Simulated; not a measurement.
# CuBiSO: dielectric response

How strongly does CuBiSO in the database structure screen an electric field, and what charges do its ions carry when they move?

Program: an electronic-structure code. Linear response, PAW datasets, plane waves. No spin polarisation and no zero-point or thermal motion.

**1. Starting point**

The cell was relaxed beforehand with r2SCAN+rVV10.

It is tetragonal, P4/nmm (No. 129); a = 3.846 Å, c = 8.549 Å in the conventional setting, 15.81 Å³ an atom. Cu has 4 S at 2.39 Å and 4 Cu at 2.72 Å; Bi has 4 O at 2.31 Å; S has 4 Cu at 2.39 Å; O has 4 Bi at 2.31 Å.

As a file:

```
Cu Bi S O
1.0
     3.84587    0.00000    0.00000
     0.00000    3.84587    0.00000
     0.00000    0.00000    8.54918
Cu Bi S O
2 2 2 2
Direct
  0.00000 0.00000 0.50000
  0.50000 0.50000 0.50000
  0.00000 0.50000 0.85130
  0.50000 0.00000 0.14870
  0.50000 0.00000 0.66571
  0.00000 0.50000 0.33429
  0.50000 0.50000 0.00000
  0.00000 0.00000 0.00000
```

**2. Dielectric tensor and Born charges, r2SCAN**

input.yaml reads:

```yaml
crystal:
  lattice:
    - [3.8458747235, 0.0, 0.0]
    - [0.0, 3.8458747235, 0.0]
    - [0.0, 0.0, 8.5491832002]
  atoms:
    - { symbol: Cu, position: [0.0, 0.0, 0.5] }
    - { symbol: Cu, position: [0.5, 0.5, 0.5] }
    - { symbol: Bi, position: [0.0, 0.5, 0.8512980892] }
    - { symbol: Bi, position: [0.5, 0.0, 0.1487019108] }
    - { symbol: S, position: [0.5, 0.0, 0.6657102626] }
    - { symbol: S, position: [0.0, 0.5, 0.3342897374] }
    - { symbol: O, position: [0.5, 0.5, 0.0] }
    - { symbol: O, position: [0.0, 0.0, 0.0] }
kpoints:
  mp_grid: { grid: [6, 6, 4] }
hamiltonian:
  xc: r2scan
scf:
  occupations: { method: fixed }
dielectric: {}
```

Run with:

```console
> dft run input.yaml --threads 4 --pin off --max-ram 9216MiB --backend cpu --events-out ev --progress --plain --runs-dir out
```

Standard output, shortened:

```text
Warning: RAYON_NUM_THREADS=4 ignored (pool sized by the plan → 4); use --threads N
[...]
Pseudopotentials: kind: paw
Pseudopotential: Cu, paw, valence charge 19, recommended cutoff 500 eV (meta_gga), Cu.paw
Pseudopotential: Bi, paw, valence charge 15, recommended cutoff 500 eV (meta_gga), Bi.paw
Pseudopotential: S, paw, valence charge 6, recommended cutoff 500 eV (meta_gga), S.paw
Pseudopotential: O, paw, valence charge 6, recommended cutoff 500 eV (meta_gga), O.paw
Functional definition: r2SCAN
[...]
Crystal: 8 atoms, lattice volume = 126.449 Å³
Basis set: ecut = 500 eV, 3147 PW (Γ), exchange–correlation on 120×120×256 points (64 copies of the dense FFT grid, shifted against one another)
Bands: 56, of which v1, the nominal top of the filled ones, is band 46 counted from 1 (45 counted from 0)
Symmetry: 16 space group operations
k-points: 56 of 144 (irreducible under 2 space group operations, time reversal used)
[...]
SCF iter   1: F=—  HF=-41034.281609 eV  |F-HF|=—  |Δ(HF+E_count)|=         —  Δρ=2.70e-2  dr2=6.46e-1  dr2_τ=1.32e-1  ethr=1.77e-3  ⟨swp⟩=5.0  Hψ=10246  notcnv=0  defer=440
[...]
DFPT response loops at Γ: preconditioner auto → Resta (q_TF=auto, 2.587 Å⁻¹)  ε∞=8.5 (no band partly filled); β = 1.00, the filter's whole step (`scf.mixing.beta` (0.50) is not read by the response loops at its default; to damp them type it under 1.00, their step now; it binds the ground [...]
--- Band table (eV; the first three rows and the last of 56) ---
[...]
--- Dielectric response (ions clamped): 3 representative field directions + reference, inside a basis on a mesh of 600 k-points (Σ response iterations 15) ---
  ε∞ (high-frequency dielectric tensor):
       11.246804     0.000000     0.000000
        0.000000    11.246804     0.000000
        0.000000     0.000000     9.864601
  Born effective charges Z* (e; rows j = field, columns β = displacement):
    site 0:
         1.05841    0.00000   -0.00000
         0.00000    1.05841    0.00000
         0.00000    0.00000    0.66338
    site 1:
         1.05841    0.00000   -0.00000
         0.00000    1.05841    0.00000
         0.00000    0.00000    0.66338
    site 2:
         5.92593    0.00000   -0.00000
         0.00000    5.92593    0.00000
         0.00000    0.00000    5.75997
    site 3:
         5.92593    0.00000   -0.00000
         0.00000    5.92593    0.00000
         0.00000    0.00000    5.75997
    site 4:
        -3.19730    0.00000   -0.00000
        -0.00000   -3.19730    0.00000
         0.00000    0.00000   -2.40884
    site 5:
        -3.19730    0.00000   -0.00000
        -0.00000   -3.19730    0.00000
        -0.00000    0.00000   -2.40884
    site 6:
        -3.78704   -0.00000    0.00000
        -0.00000   -3.78704    0.00000
        -0.00000   -0.00000   -4.01451
    site 7:
        -3.78704   -0.00000    0.00000
        -0.00000   -3.78704    0.00000
         0.00000    0.00000   -4.01451
  Z* charge neutrality: 2.977e-2 e pre-enforcement
  solved inside a basis spanned on kpoints, on 10×10×6 k-points, its susceptibility summed on 14×14×6: ε∞ is read to err by 4.6e-2, Z* by 5.4e-2 e (field_mesh: kpoints solves on kpoints); Z* is corrected for what the basis lacks
```

It took 1.7 min on 4 threads of AMD EPYC 9R45 (Zen 5), shared host; peak memory 2.9 GiB.

The clamped-ion dielectric constant is 11.25, 11.25, 9.86. Mean Born charges: Cu +0.93, Bi +5.87, S -2.93, O -3.86 e.

**3. Dielectric tensor and Born charges, PBE**

Changes to input.yaml since step 2:

```diff
@@ -17,3 +17,3 @@
 hamiltonian:
-  xc: r2scan
+  xc: pbe
 scf:
```

Run with:

```console
> dft run input.yaml --threads 4 --pin off --max-ram 9216MiB --backend cpu --events-out ev --progress --plain --runs-dir out
```

Standard output:

```text
Warning: RAYON_NUM_THREADS=4 ignored (pool sized by the plan → 4); use --threads N
Engine: dft, x86_64-unknown-linux-gnu
[... 1 set-up line as earlier in the session ...]
Pseudopotential: Cu, paw, valence charge 19, recommended cutoff 420 eV (normal), Cu.paw
Pseudopotential: Bi, paw, valence charge 15, recommended cutoff 420 eV (normal), Bi.paw
Pseudopotential: S, paw, valence charge 6, recommended cutoff 420 eV (normal), S.paw
Pseudopotential: O, paw, valence charge 6, recommended cutoff 420 eV (normal), O.paw
Functional definition: PBE
  parameter kappa = 0.804
  parameter beta = 0.06672455060314922
  exchange = pbe_x(kappa = kappa, mu = beta*pi^2/3)
  correlation = pbe_c(beta = beta)
Crystal: 8 atoms, lattice volume = 126.449 Å³
Basis set: ecut = 420 eV, 2469 PW (Γ), exchange–correlation on 60×60×120 points (8 copies of the dense FFT grid, shifted against one another)
Bands: 56, of which v1, the nominal top of the filled ones, is band 46 counted from 1 (45 counted from 0)
[... 1 set-up line as earlier in the session ...]
k-points: 56 of 144 (irreducible under 2 space group operations, time reversal used)
Non-local potential: Cu, projectors of the file, l = 0: 3, l = 1: 2, l = 2: 3, l = 3: 1
Non-local potential: Bi, projectors of the file, l = 0: 2, l = 1: 2, l = 2: 2, l = 3: 2
Non-local potential: S, projectors of the file, l = 0: 2, l = 1: 2, l = 2: 2
Non-local potential: O, projectors of the file, l = 0: 2, l = 1: 2, l = 2: 1
PAW form: soft (Blöchl's): semilocal exchange-correlation on the pseudo side does not see the compensation charge
PAW one-centre angular grid: Cu, 590 points (default); XC on 64 Gauss nodes
PAW one-centre angular grid: Bi, 590 points (default); XC on 64 Gauss nodes
PAW one-centre angular grid: S, 110 points (default); XC on 64 Gauss nodes
PAW one-centre angular grid: O, 110 points (default); XC on 64 Gauss nodes
Initial density: superposition of atomic densities (neutral atoms: chi_scale 0, normalization atom), corrected by the library's trained network
Initial wavefunctions: pseudopotential atomic-orbital guess
Functional: x = pbe(κ = 0.804, μ = 0.2195149727645171), c = pbe(β = 0.06672455060314922)
SCF iter   1: F=—  HF=-40982.768327 eV  |F-HF|=—  |Δ(HF+E_count)|=         —  Δρ=3.32e-3  dr2=1.16e-2  ethr=1.77e-3  ⟨swp⟩=5.0  Hψ=10212  notcnv=0  defer=440
preconditioner: auto → Resta (q_TF=auto, 2.587 Å⁻¹)  ε∞=5.0  [insulator: Δε(μ)=0.541 eV  Ē_g=14.358 eV  n_scr=38 (ndim 8)  ℏωp=28.8 eV  f_vac=0.000  ε∞_Penn≈5.0]
SCF iter   2: F=—  HF=-40982.768471 eV  |F-HF|=—  |Δ(HF+E_count)|=   1.43e-4  Δρ=2.38e-3  dr2=3.73e-3  ethr=1.26e-5  ⟨swp⟩=2.6  Hψ=5370  notcnv=0  defer=448
SCF iter   3: F=—  HF=-40982.767871 eV  |F-HF|=—  |Δ(HF+E_count)|=   6.00e-4  Δρ=1.33e-3  dr2=1.72e-3  ethr=4.06e-6  ⟨swp⟩=2.0  Hψ=5602  notcnv=0  defer=448
SCF iter   4: F=—  HF=-40982.767768 eV  |F-HF|=—  |Δ(HF+E_count)|=   1.02e-4  Δρ=5.56e-4  dr2=2.97e-4  ethr=1.86e-6  ⟨swp⟩=2.0  Hψ=3591  notcnv=0  defer=441
SCF iter   5: F=—  HF=-40982.767791 eV  |F-HF|=—  |Δ(HF+E_count)|=   2.25e-5  Δρ=1.57e-4  dr2=2.12e-5  ethr=3.23e-7  ⟨swp⟩=2.1  Hψ=3925  notcnv=0  defer=234
SCF iter   6: F=—  HF=-40982.767813 eV  |F-HF|=—  |Δ(HF+E_count)|=   2.19e-5  Δρ=5.81e-5  dr2=3.59e-6  ethr=2.30e-8  ⟨swp⟩=2.0  Hψ=4300  notcnv=0  defer=220
SCF iter   7: F=—  HF=-40982.767811 eV  |F-HF|=—  |Δ(HF+E_count)|=   1.29e-6  Δρ=8.22e-6  dr2=9.99e-8  ethr=3.90e-9  ⟨swp⟩=2.3  Hψ=4016  notcnv=0  defer=220
SCF iter   8: F=—  HF=-40982.767811 eV  |F-HF|=—  |Δ(HF+E_count)|=   8.06e-8  Δρ=1.12e-5  dr2=1.06e-7  ethr=1.09e-10  ⟨swp⟩=2.3  Hψ=4691  notcnv=0  defer=220
SCF iter   9: F=—  HF=-40982.767811 eV  |F-HF|=—  |Δ(HF+E_count)|=   5.66e-9  Δρ=1.42e-6  dr2=1.98e-9  ethr=1.09e-10  ⟨swp⟩=2.0  Hψ=4046  notcnv=0  defer=220
SCF iter  10: F=—  HF=-40982.767811 eV  |F-HF|=—  |Δ(HF+E_count)|=  4.07e-10  Δρ=3.96e-7  dr2=2.01e-10  ethr=2.15e-12  ⟨swp⟩=2.3  Hψ=4684  notcnv=0  defer=220
SCF iter  11: F=-40982.767811 eV  HF=-40982.767811 eV  |F-HF|=7.28e-12  |Δ(HF+E_count)|=  2.18e-11  Δρ=1.06e-7  dr2=1.40e-11  ethr=1.00e-12  ⟨swp⟩=8.4  Hψ=10927  notcnv=0
SCF 1 converged in 11 iterations: F = -40982.767811 eV  dr2 = 1.40e-11
DFPT response loops at Γ: preconditioner auto → Resta (q_TF=auto, 2.587 Å⁻¹)  ε∞=10.7 (no band partly filled); β = 1.00, the filter's whole step (`scf.mixing.beta` (0.50) is not read by the response loops at its default; to damp them type it under 1.00, their step now; it binds the ground state too); Broyden in place of MSR1
── the response to a field inside a basis, on 16×16×8 k-points: an SCF that follows is theirs, and a resumed run solves both again ──
Bands: 47, of which v1, the nominal top of the filled ones, is band 46 counted from 1 (45 counted from 0)
k-points: 144 of 2048
Initial density: handed on by an earlier stage of this run
Initial wavefunctions: pseudopotential atomic-orbital guess (no wavefunctions were taken with the density)
Eigensolver: Dense (144 Hₖ)
SCF iter   1: F=—  HF=-40982.532001 eV  |F-HF|=—  |Δ(HF+E_count)|=         —  Δρ=5.78e-4  dr2=1.69e-4  ethr=1.00e-1
preconditioner: auto → Resta (q_TF=auto, 2.587 Å⁻¹)  ε∞=6.8  [insulator: Δε(μ)=0.641 eV  Ē_g=11.986 eV  n_scr=38 (ndim 8)  ℏωp=28.8 eV  f_vac=0.000  ε∞_Penn≈6.8]
SCF iter   2: F=—  HF=-40982.532083 eV  |F-HF|=—  |Δ(HF+E_count)|=   8.20e-5  Δρ=8.55e-4  dr2=5.92e-4  ethr=1.84e-7
SCF iter   3: F=—  HF=-40982.532109 eV  |F-HF|=—  |Δ(HF+E_count)|=   2.65e-5  Δρ=5.09e-4  dr2=2.13e-4  ethr=1.84e-7
SCF iter   4: F=—  HF=-40982.532049 eV  |F-HF|=—  |Δ(HF+E_count)|=   6.03e-5  Δρ=8.57e-5  dr2=6.51e-6  ethr=1.84e-7
SCF iter   5: F=—  HF=-40982.532049 eV  |F-HF|=—  |Δ(HF+E_count)|=   2.88e-7  Δρ=4.55e-5  dr2=2.08e-6  ethr=7.08e-9
SCF iter   6: F=—  HF=-40982.532051 eV  |F-HF|=—  |Δ(HF+E_count)|=   1.04e-6  Δρ=1.52e-5  dr2=2.54e-7  ethr=2.26e-9
SCF iter   7: F=-40982.532051 eV  HF=-40982.532051 eV  |F-HF|=4.96e-9  |Δ(HF+E_count)|=   1.42e-7  Δρ=4.19e-6  dr2=2.54e-8  ethr=2.76e-10
SCF 1 converged in 7 iterations: F = -40982.532051 eV  dr2 = 2.54e-8
DFPT response loops at Γ: preconditioner auto → Resta (q_TF=auto, 2.587 Å⁻¹)  ε∞=9.7 (no band partly filled); β = 1.00, the filter's whole step (`scf.mixing.beta` (0.50) is not read by the response loops at its default; to damp them type it under 1.00, their step now; it binds the ground state too); Broyden in place of MSR1
SCF converged after 11 iterations
Free energy (F): -40982.767811 eV
Harris-Foulkes:  -40982.767811 eV  (|F-HF|=7.28e-12)
Internal energy: -40982.767811 eV  (E = F + TS)
E sigma→0 (E₀):  -40982.767811 eV
Fermi energy:    12.344345 eV
--- Per-component energies (eV) ---
  E_band       = -929.316604
  E_kinetic    = 1770.828774
  E_local      = -14946.791489  (includes V_loc(G=0)·N_el)
  E_nonlocal   = 2078.793699
  E_hartree    = 6319.173671
  E_xc         = -825.752211
  E_vxc        = -885.570271  (∫ρ·V_xc dr)
  E_paw        = -26183.360366  (= ΣΔE_a)
  E_vpaw       = -1584.928844  (= ΣTr[D̂ρ^β])
  E_aug_tail   = 0.004610  (compensation charges beyond the density's cutoff)
  E_ewald      = -9195.664499
  E_smearing   = -0.000000  (= −TS)
  E_closure    = -0.000000  (closes the sum)
  Σ components = -40982.767811   (vs F -40982.767811, Δ=0.00e0)
--- Band table (eV; the first three rows and the last of 56) ---
  k-point 0: bands = ["-99.5156", "-99.5118", "-56.9377", "-56.9377", "-56.9124", "-56.9124", "-56.8928", "-56.8880", "-11.5611", "-11.3433", "-11.3337", "-11.3337", "-11.3209", "-11.2873", "-11.2736", "-11.2597", "-11.2597", "-11.2474", "-8.2021", "-5.5334", "-1.7255", "-1.4287", "1.3324", "3.3569", "5.8935", "5.8935", "7.3388", "7.8710", "8.0423", "8.0423", "8.6231", "8.7609", "8.7609", "9.0281", "9.0281", "9.2851", "9.6043", "10.3201", "10.3480", "10.7667", "10.9036", "10.9036", "11.1936", "11.7358", "11.9759", "11.9759", "12.9791", "13.5035", "15.6256", "15.6256", "15.8451", "16.6860", "16.6860", "16.7954", "16.9285", "17.7018"]
  k-point 1: bands = ["-99.5156", "-99.5118", "-56.9377", "-56.9377", "-56.9124", "-56.9124", "-56.8928", "-56.8880", "-11.5611", "-11.3433", "-11.3337", "-11.3337", "-11.3209", "-11.2872", "-11.2736", "-11.2597", "-11.2597", "-11.2474", "-8.2018", "-5.5334", "-1.8919", "-1.1957", "1.2126", "3.4045", "5.8910", "5.8910", "7.2140", "8.1039", "8.1082", "8.1082", "8.6199", "8.6501", "8.6501", "9.0551", "9.0551", "9.2851", "9.5142", "10.3262", "10.4536", "10.7666", "10.8684", "10.8684", "11.1936", "11.6330", "12.1101", "12.1101", "13.0137", "13.2198", "15.2831", "15.2831", "15.8951", "16.6864", "17.0211", "17.0211", "17.3952", "17.9612"]
  k-point 2: bands = ["-99.5156", "-99.5119", "-56.9377", "-56.9377", "-56.9124", "-56.9124", "-56.8928", "-56.8880", "-11.5611", "-11.3433", "-11.3337", "-11.3337", "-11.3209", "-11.2872", "-11.2736", "-11.2597", "-11.2597", "-11.2474", "-8.2015", "-5.5334", "-1.9864", "-1.0268", "1.0885", "3.4485", "5.8887", "5.8887", "7.1306", "8.2074", "8.2074", "8.3227", "8.5161", "8.5161", "8.6174", "9.0721", "9.0721", "9.2851", "9.4019", "10.3323", "10.5524", "10.7665", "10.8394", "10.8394", "11.1936", "11.5680", "12.2470", "12.2470", "12.8720", "13.1063", "15.0175", "15.0175", "15.9602", "16.5649", "17.2782", "17.2782", "17.9872", "18.2733"]
  k-point 55: bands = ["-99.5137", "-99.5137", "-56.9403", "-56.9403", "-56.9102", "-56.9102", "-56.8904", "-56.8904", "-11.5481", "-11.5481", "-11.3123", "-11.3123", "-11.2612", "-11.2612", "-11.2589", "-11.2589", "-11.2522", "-11.2522", "-6.3694", "-6.3694", "-0.4289", "-0.4289", "0.5929", "0.5929", "5.5729", "5.5729", "7.1661", "7.1661", "7.3029", "7.3029", "7.6727", "7.6727", "8.7036", "8.7036", "9.7173", "9.7173", "9.7541", "9.7541", "10.1091", "10.1091", "10.3194", "10.3194", "10.5506", "10.5506", "11.3484", "11.3484", "14.2877", "14.2877", "15.2979", "15.2979", "15.6417", "15.6417", "18.7158", "18.7158", "19.2623", "19.2623"]
--- Dielectric response (ions clamped): 3 representative field directions + reference, inside a basis on a mesh of 2048 k-points (Σ response iterations 12) ---
  ε∞ (high-frequency dielectric tensor):
       13.085996     0.000000     0.000000
        0.000000    13.085996     0.000000
        0.000000     0.000000    11.253134
  Born effective charges Z* (e; rows j = field, columns β = displacement):
    site 0:
         1.14764    0.00000    0.00000
         0.00000    1.14764    0.00000
         0.00000    0.00000    0.65740
    site 1:
         1.14764    0.00000    0.00000
         0.00000    1.14764    0.00000
        -0.00000    0.00000    0.65740
    site 2:
         5.94041    0.00000    0.00000
         0.00000    5.94041    0.00000
         0.00000    0.00000    5.80253
    site 3:
         5.94041    0.00000    0.00000
         0.00000    5.94041    0.00000
        -0.00000   -0.00000    5.80253
    site 4:
        -3.27858   -0.00000    0.00000
        -0.00000   -3.27858   -0.00000
        -0.00000    0.00000   -2.42523
    site 5:
        -3.27858   -0.00000    0.00000
        -0.00000   -3.27858    0.00000
        -0.00000    0.00000   -2.42523
    site 6:
        -3.80947   -0.00000   -0.00000
        -0.00000   -3.80947    0.00000
         0.00000    0.00000   -4.03470
    site 7:
        -3.80947   -0.00000   -0.00000
        -0.00000   -3.80947    0.00000
        -0.00000    0.00000   -4.03470
  Z* charge neutrality: 1.404e-2 e pre-enforcement
  solved inside a basis spanned on kpoints, on 16×16×8 k-points: ε∞ is read to err by 7.2e-2, Z* by 3.5e-2 e (field_mesh: kpoints solves on kpoints); Z* is corrected for what the basis lacks
```

It took 59 s on 4 threads of AMD EPYC 9R45 (Zen 5), shared host; peak memory 2.3 GiB.

ε∞ along the axes: 13.09, 13.09, 11.25. Mean Born charges: Cu +0.98, Bi +5.89, S -2.99, O -3.88 e.

**4. What came out**

```
                                quantity                                   value
     ε∞, r2SCAN at the r2SCAN+rVV10 cell                      11.25, 11.25, 9.86
        ε∞, PBE at the r2SCAN+rVV10 cell                     13.09, 13.09, 11.25
Born charges (mean of the diagonal), PBE  Cu +0.98, Bi +5.89, S -2.99, O -3.88 e
```

In words: A mean ε∞ of 12.5 (PBE) means a refractive index near 3.53 below the gap. PBE screens more (12.48 for PBE, 10.79 for r2SCAN), in step with its smaller gap on the mesh (0.53 and 0.82 eV). The tensor is anisotropic: its diagonal spans 11.25 to 13.09.

The gaps are Kohn-Sham values of a semilocal functional, not quasiparticle or optical gaps. Such gaps usually fall short of the measured ones; spin-orbit coupling, left out here, narrows gaps with Bi, so the two errors partly cancel.
